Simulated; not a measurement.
**H atom: energies up the ladder**

The task, for H atom: energies up the ladder. Spin multiplicity 2.

Computed with an electronic-structure code (the levels named in each step, unless a step's input says otherwise).

### Step 1. Starting point

As a file:

```xyz
1

H     0.0000    0.0000    0.0000
```

### Step 2. Single point, PBE0/def2-TZVPP

File input.yaml:

```yaml
crystal:
  periodic: [false, false, false]
  atoms:
    - { symbol: H, position_ang: [0.0, 0.0, 0.0] }
magnetization:
  spin_polarized: true
  initial_magnetization: 1
basis:
  gaussian: { orbitals: def2-TZVPP }
hamiltonian:
  xc: pbe0
```

Run with:

```sh
dft run input.yaml --threads 1 --pin off --max-ram 2560MiB --backend cpu --events-out ev --progress --plain --runs-dir out
```

Output:

```text
Warning: RAYON_NUM_THREADS=1 ignored (pool sized by the plan → 1); use --threads N
Engine: dft, x86_64-unknown-linux-gnu
Functional definition: PBE0
  parameter a = 0.25
  parameter kappa = 0.804
  parameter beta = 0.06672455060314922
  exchange = (1 - a)*pbe_x(kappa = kappa, mu = beta*pi^2/3) + a*exact_x
  correlation = pbe_c(beta = beta)
59 factors; their error is unknown
mean field evaluation 1: about -13.6328 eV, gradient 2.9e-1 eV
mean field evaluation 2: about -13.6339 eV, gradient 1.5e-2 eV
mean field evaluation 4: about -13.6339 eV, gradient 3.0e-4 eV
mean field evaluation 8: about -13.6339 eV, gradient 9.1e-7 eV
mean field -13.63387634 eV, -0.5010357141 hartree, gradient 9.1e-7 eV, S^2 0.750000; 0 other end points of the search recorded, 0 dependent functions left out
reference -13.63389215 eV, -0.5010362949 hartree; 1, 0 occupied and 13, 14 virtual orbitals, 59 factors
Total energy: -13.63389215 eV, -0.5010362949 hartree
```

Run time: 0.08 s. Hardware: 1 thread of Intel Xeon Platinum 8488C (Sapphire Rapids), shared host; peak memory 0.078 GiB.

### Step 3. Single point, PBE/def2-TZVPP

input.yaml: that of step 2 with these lines changed.

```diff
@@ -10,2 +10,2 @@
 hamiltonian:
-  xc: pbe0
+  xc: pbe
```

Run with:

```sh
dft run input.yaml --threads 1 --pin off --max-ram 2560MiB --backend cpu --events-out ev --progress --plain --runs-dir out
```

Output:

```text
Warning: RAYON_NUM_THREADS=1 ignored (pool sized by the plan → 1); use --threads N
[... 1 set-up line as earlier in the session ...]
Functional definition: PBE
[... 2 set-up lines as earlier in the session ...]
  exchange = pbe_x(kappa = kappa, mu = beta*pi^2/3)
[... 1 set-up line as earlier in the session ...]
59 factors; their error is unknown
mean field evaluation 1: about -13.5907 eV, gradient 5.6e-1 eV
mean field evaluation 2: about -13.5952 eV, gradient 8.9e-2 eV
mean field evaluation 4: about -13.5952 eV, gradient 1.2e-3 eV
mean field evaluation 8: about -13.5952 eV, gradient 8.4e-6 eV
mean field -13.59521456 eV, -0.4996149201 hartree, gradient 8.4e-6 eV, S^2 0.750000; 0 other end points of the search recorded, 0 dependent functions left out
reference -13.59523491 eV, -0.4996156679 hartree; 1, 0 occupied and 13, 14 virtual orbitals, 59 factors
Total energy: -13.59523491 eV, -0.4996156679 hartree
```

Wall time 0.08 s (1 thread of Intel Xeon Platinum 8488C (Sapphire Rapids), shared host); peak memory 0.078 GiB.

### Step 4. Single point, r2SCAN/def2-TZVPP

input.yaml: that of step 3 with these lines changed.

```diff
@@ -10,2 +10,2 @@
 hamiltonian:
-  xc: pbe
+  xc: r2scan
```

Run with:

```sh
dft run input.yaml --threads 1 --pin off --max-ram 2560MiB --backend cpu --events-out ev --progress --plain --runs-dir out
```

Output:

```text
Warning: RAYON_NUM_THREADS=1 ignored (pool sized by the plan → 1); use --threads N
[... 1 set-up line as earlier in the session ...]
Functional definition: r2SCAN
  parameter k0 = 0.174
  parameter k1 = 0.065
  parameter a1 = 4.9479
  exchange = r2scan_x(k0 = k0, k1 = k1, a1 = a1)
  correlation = r2scan_c
59 factors; their error is unknown
mean field evaluation 1: about -13.6036 eV, gradient 1.5e-1 eV
mean field evaluation 2: about -13.6038 eV, gradient 3.7e-3 eV
mean field evaluation 4: about -13.6037 eV, gradient 5.2e-4 eV
mean field evaluation 8: about -13.6037 eV, gradient 2.6e-7 eV
mean field -13.60368697 eV, -0.4999262754 hartree, gradient 2.6e-7 eV, S^2 0.750000; 0 other end points of the search recorded, 0 dependent functions left out
reference -13.60369521 eV, -0.4999265780 hartree; 1, 0 occupied and 13, 14 virtual orbitals, 59 factors
Total energy: -13.60369521 eV, -0.4999265780 hartree
```

It took 0.21 s on 1 thread of Intel Xeon Platinum 8488C (Sapphire Rapids), shared host; peak memory 0.083 GiB.

### Step 5. Single point, B3LYP/def2-TZVPP

input.yaml: that of step 4 with these lines changed.

```diff
@@ -10,2 +10,2 @@
 hamiltonian:
-  xc: r2scan
+  xc: { name: B3LYP }
```

Run with:

```sh
dft run input.yaml --threads 1 --pin off --max-ram 2560MiB --backend cpu --events-out ev --progress --plain --runs-dir out
```

Output:

```text
Warning: RAYON_NUM_THREADS=1 ignored (pool sized by the plan → 1); use --threads N
[... 1 set-up line as earlier in the session ...]
Functional definition: B3LYP
  parameter a0 = 0.2
  parameter ax = 0.72
  parameter ac = 0.81
  exchange = (1 - a0 - ax)*slater_x + ax*b88_x + a0*exact_x
  correlation = (1 - ac)*vwn_rpa_c + ac*lyp_c
59 factors; their error is unknown
mean field evaluation 1: about -13.6641 eV, gradient 1.1e-1 eV
mean field evaluation 2: about -13.6643 eV, gradient 1.0e-2 eV
mean field evaluation 4: about -13.6642 eV, gradient 3.9e-4 eV
mean field evaluation 8: about -13.6642 eV, gradient 6.2e-8 eV
mean field -13.66419919 eV, -0.5021500584 hartree, gradient 6.2e-8 eV, S^2 0.750000; 0 other end points of the search recorded, 0 dependent functions left out
reference -13.66431267 eV, -0.5021542287 hartree; 1, 0 occupied and 13, 14 virtual orbitals, 59 factors
Total energy: -13.66431267 eV, -0.5021542287 hartree
```

Wall time 0.08 s (1 thread of Intel Xeon Platinum 8488C (Sapphire Rapids), shared host); peak memory 0.073 GiB.

### Step 6. Single point, wB97M-V/def2-TZVPP

input.yaml: that of step 5 with these lines changed.

```diff
@@ -10,2 +10,2 @@
 hamiltonian:
-  xc: { name: B3LYP }
+  xc: { name: wB97M-V }
```

Run with:

```sh
dft run input.yaml --threads 1 --pin off --max-ram 2560MiB --backend cpu --events-out ev --progress --plain --runs-dir out
```

Output (excerpt; [...] marks lines left out):

```text
Warning: RAYON_NUM_THREADS=1 ignored (pool sized by the plan → 1); use --threads N
[...]
Functional definition: wB97M-V
[...]
  gx(w, u) = 1 - cx + cx01*u + cx10*w
  gss(w, u) = css00 + css04*u^4 + css10*w + css20*w^2 + css43*w^4*u^3
  gos(w, u) = cos00 + cos10*w + (cos20 + cos21*u)*w^2 + (cos60 + cos61*u)*w^6
[...]
      + integral(e_c_pw_mod_opposite_spin*gos(b97_w_opposite, b97_u_opposite)) + vv10(b, c)
59 factors; their error is unknown
21 factors; integrals over basis functions are off by at most 3.8e-5 eV
[...]
mean field -13.44542468 eV, -0.4941102432 hartree, gradient 8.1e-7 eV, S^2 0.750000; 0 other end points of the search recorded, 0 dependent functions left out
reference -13.44544674 eV, -0.4941110540 hartree; 1, 0 occupied and 13, 14 virtual orbitals, 59 factors
Total energy: -13.44544674 eV, -0.4941110540 hartree
```

Run time: 0.21 s. Hardware: 1 thread of Intel Xeon Platinum 8488C (Sapphire Rapids), shared host; peak memory 0.087 GiB.

### Step 7. Single point, B2PLYP/def2-TZVPP

input.yaml: that of step 6 with these lines changed.

```diff
@@ -10,2 +10,2 @@
 hamiltonian:
-  xc: { name: wB97M-V }
+  xc: { name: B2PLYP }
```

Run with:

```sh
dft run input.yaml --threads 1 --pin off --max-ram 2560MiB --backend cpu --events-out ev --progress --plain --runs-dir out
```

Output:

```text
Warning: RAYON_NUM_THREADS=1 ignored (pool sized by the plan → 1); use --threads N
[... 1 set-up line as earlier in the session ...]
Functional definition: B2PLYP
  parameter a = 0.53
  parameter c = 0.27
  exchange = (1 - a)*b88_x + a*exact_x
  correlation = (1 - c)*lyp_c + c*(mp2_os + mp2_ss)
65 factors; integrals over basis functions are off by at most 1.6e-4 eV
mean field evaluation 1: about -13.5553 eV, gradient 9.2e-1 eV
mean field evaluation 2: about -13.5549 eV, gradient 9.2e-1 eV
mean field evaluation 4: about -13.5679 eV, gradient 4.0e-3 eV
mean field evaluation 8: about -13.5679 eV, gradient 8.0e-6 eV
mean field -13.56788004 eV, -0.4986103948 hartree, gradient 8.0e-6 eV, S^2 0.750000; 0 other end points of the search recorded, 0 dependent functions left out
reference -13.56795350 eV, -0.4986130943 hartree; 1, 0 occupied and 13, 14 virtual orbitals, 65 factors
second order 0.00000000 eV of doubles, -0.00000000 eV of singles
Total energy: -13.56795350 eV, -0.4986130943 hartree
```

It took 0.1 s on 1 thread of Intel Xeon Platinum 8488C (Sapphire Rapids), shared host; peak memory 0.079 GiB.

### Step 8. Single point, LDA/def2-TZVPP

input.yaml: that of step 7 with these lines changed.

```diff
@@ -10,2 +10,2 @@
 hamiltonian:
-  xc: { name: B2PLYP }
+  xc: lda
```

Run with:

```sh
dft run input.yaml --threads 1 --pin off --max-ram 2560MiB --backend cpu --events-out ev --progress --plain --runs-dir out
```

Output:

```text
Warning: RAYON_NUM_THREADS=1 ignored (pool sized by the plan → 1); use --threads N
[... 1 set-up line as earlier in the session ...]
Functional definition: SPW92
  exchange = slater_x
  correlation = pw_c
59 factors; their error is unknown
mean field evaluation 1: about -13.0153 eV, gradient 4.5e-1 eV
mean field evaluation 2: about -13.0175 eV, gradient 5.2e-2 eV
mean field evaluation 4: about -13.0175 eV, gradient 4.9e-5 eV
mean field -13.01747967 eV, -0.4783835542 hartree, gradient 4.8e-5 eV, S^2 0.750000; 0 other end points of the search recorded, 0 dependent functions left out
reference -13.01749429 eV, -0.4783840915 hartree; 1, 0 occupied and 13, 14 virtual orbitals, 59 factors
Total energy: -13.01749429 eV, -0.4783840915 hartree
```

Wall time 0.07 s (1 thread of Intel Xeon Platinum 8488C (Sapphire Rapids), shared host); peak memory 0.073 GiB.

### Step 9. Single point, PBE0/def2-SVP

input.yaml: that of step 8 with these lines changed.

```diff
@@ -8,4 +8,4 @@
 basis:
-  gaussian: { orbitals: def2-TZVPP }
+  gaussian: { orbitals: def2-SVP }
 hamiltonian:
-  xc: lda
+  xc: pbe0
```

Run with:

```sh
dft run input.yaml --threads 1 --pin off --max-ram 2560MiB --backend cpu --events-out ev --progress --plain --runs-dir out
```

Output (excerpt; [...] marks lines left out):

```text
Warning: RAYON_NUM_THREADS=1 ignored (pool sized by the plan → 1); use --threads N
[... 7 set-up lines as earlier in the session ...]
46 factors; their error is unknown
mean field evaluation 1: about -13.6123 eV, gradient 3.3e-1 eV
mean field evaluation 2: about -13.6138 eV, gradient 2.0e-2 eV
mean field evaluation 4: about -13.6136 eV, gradient 2.1e-5 eV
mean field -13.61358854 eV, -0.5002901512 hartree, gradient 2.2e-5 eV, S^2 0.750000; 0 other end points of the search recorded, 0 dependent functions left out
reference -13.61360641 eV, -0.5002908081 hartree; 1, 0 occupied and 4, 5 virtual orbitals, 46 factors
Total energy: -13.61360641 eV, -0.5002908081 hartree
```

Run time: 0.07 s. Hardware: 1 thread of Intel Xeon Platinum 8488C (Sapphire Rapids), shared host; peak memory 0.076 GiB.

### Step 10. Single point, PBE/def2-SVP

input.yaml: that of step 9 with these lines changed.

```diff
@@ -10,2 +10,2 @@
 hamiltonian:
-  xc: pbe0
+  xc: pbe
```

Run with:

```sh
dft run input.yaml --threads 1 --pin off --max-ram 2560MiB --backend cpu --events-out ev --progress --plain --runs-dir out
```

Output (excerpt; [...] marks lines left out):

```text
Warning: RAYON_NUM_THREADS=1 ignored (pool sized by the plan → 1); use --threads N
[... 6 set-up lines as earlier in the session ...]
46 factors; their error is unknown
mean field evaluation 1: about -13.5666 eV, gradient 4.0e-1 eV
mean field evaluation 2: about -13.5686 eV, gradient 4.7e-2 eV
mean field evaluation 4: about -13.5684 eV, gradient 7.8e-5 eV
mean field -13.56837465 eV, -0.4986285714 hartree, gradient 7.3e-5 eV, S^2 0.750000; 0 other end points of the search recorded, 0 dependent functions left out
reference -13.56839860 eV, -0.4986294516 hartree; 1, 0 occupied and 4, 5 virtual orbitals, 46 factors
Total energy: -13.56839860 eV, -0.4986294516 hartree
```

Run time: 0.07 s. Hardware: 1 thread of Intel Xeon Platinum 8488C (Sapphire Rapids), shared host; peak memory 0.075 GiB.

### Step 11. Single point, HF/def2-TZVPP

input.yaml: that of step 10 with these lines changed.

```diff
@@ -8,4 +8,4 @@
 basis:
-  gaussian: { orbitals: def2-SVP }
+  gaussian: { orbitals: def2-TZVPP }
 hamiltonian:
-  xc: pbe
+  xc: hf
```

Run with:

```sh
dft run input.yaml --threads 1 --pin off --max-ram 2560MiB --backend cpu --events-out ev --progress --plain --runs-dir out
```

Output:

```text
Warning: RAYON_NUM_THREADS=1 ignored (pool sized by the plan → 1); use --threads N
[... 1 set-up line as earlier in the session ...]
Functional definition: HF
  exchange = exact_x
  correlation = 0
59 factors; their error is unknown
mean field evaluation 1: about -13.5533 eV, gradient 1.7e0 eV
mean field evaluation 2: about -13.5935 eV, gradient 6.6e-1 eV
mean field evaluation 4: about -13.6005 eV, gradient 3.3e-3 eV
mean field evaluation 8: about -13.6005 eV, gradient 3.5e-8 eV
mean field -13.60051839 eV, -0.4998098322 hartree, gradient 3.5e-8 eV, S^2 0.750000; 0 other end points of the search recorded, 0 dependent functions left out
reference -13.60051839 eV, -0.4998098322 hartree; 1, 0 occupied and 13, 14 virtual orbitals, 59 factors
Total energy: -13.60051839 eV, -0.4998098322 hartree
```

It took 0.05 s on 1 thread of Intel Xeon Platinum 8488C (Sapphire Rapids), shared host; peak memory 0.076 GiB.

### Step 12. Single point, HF/def2-QZVPP

input.yaml: that of step 11 with these lines changed.

```diff
@@ -8,3 +8,3 @@
 basis:
-  gaussian: { orbitals: def2-TZVPP }
+  gaussian: { orbitals: def2-QZVPP.json }
 hamiltonian:
```

Run with:

```sh
dft run input.yaml --threads 1 --pin off --max-ram 2560MiB --backend cpu --events-out ev --progress --plain --runs-dir out
```

Output:

```text
Warning: RAYON_NUM_THREADS=1 ignored (pool sized by the plan → 1); use --threads N
[... 4 set-up lines as earlier in the session ...]
66 factors; their error is unknown
mean field evaluation 1: about -13.5499 eV, gradient 1.8e0 eV
mean field evaluation 2: about -13.5966 eV, gradient 7.0e-1 eV
mean field evaluation 4: about -13.6052 eV, gradient 4.6e-3 eV
mean field evaluation 8: about -13.6052 eV, gradient 1.2e-7 eV
mean field -13.60523863 eV, -0.4999832978 hartree, gradient 1.2e-7 eV, S^2 0.750000; 0 other end points of the search recorded, 0 dependent functions left out
reference -13.60523863 eV, -0.4999832978 hartree; 1, 0 occupied and 29, 30 virtual orbitals, 66 factors
Total energy: -13.60523863 eV, -0.4999832978 hartree
```

It took 0.05 s on 1 thread of Intel Xeon Platinum 8488C (Sapphire Rapids), shared host; peak memory 0.071 GiB.

### Step 13. Extrapolation to the basis-set limit

CCSD(T)/CBS estimate, frozen core: Hartree-Fock extrapolated (nothing to correlate), from def2-TZVPP and def2-QZVPP: mean field -13.6059 eV, total -13.6059 eV. The exponents are 7.88 (mean field) and 2.97 (correlation).

### Step 14. Total energies

```tsv
level	energy (eV)	CPU time
PBE0/def2-TZVPP	-13.6339	0.07 s
PBE/def2-TZVPP	-13.5952	0.07 s
r2SCAN/def2-TZVPP	-13.6037	0.2 s
B3LYP/def2-TZVPP	-13.6643	0.08 s
wB97M-V/def2-TZVPP	-13.4454	0.2 s
B2PLYP/def2-TZVPP	-13.5680	0.1 s
LDA/def2-TZVPP	-13.0175	0.06 s
PBE0/def2-SVP	-13.6136	0.06 s
PBE/def2-SVP	-13.5684	0.06 s
HF/def2-TZVPP	-13.6005	0.04 s
HF/def2-QZVPP	-13.6052	0.04 s
CCSD(T)/CBS	-13.6059	-
```

### Step 15. What came out

| quantity | value |
| --- | --- |
| energy at CCSD(T)/CBS | -13.606 eV |

**Reading.** These totals serve in differences with atoms or fragments at the same level; alone they don't rank the methods.
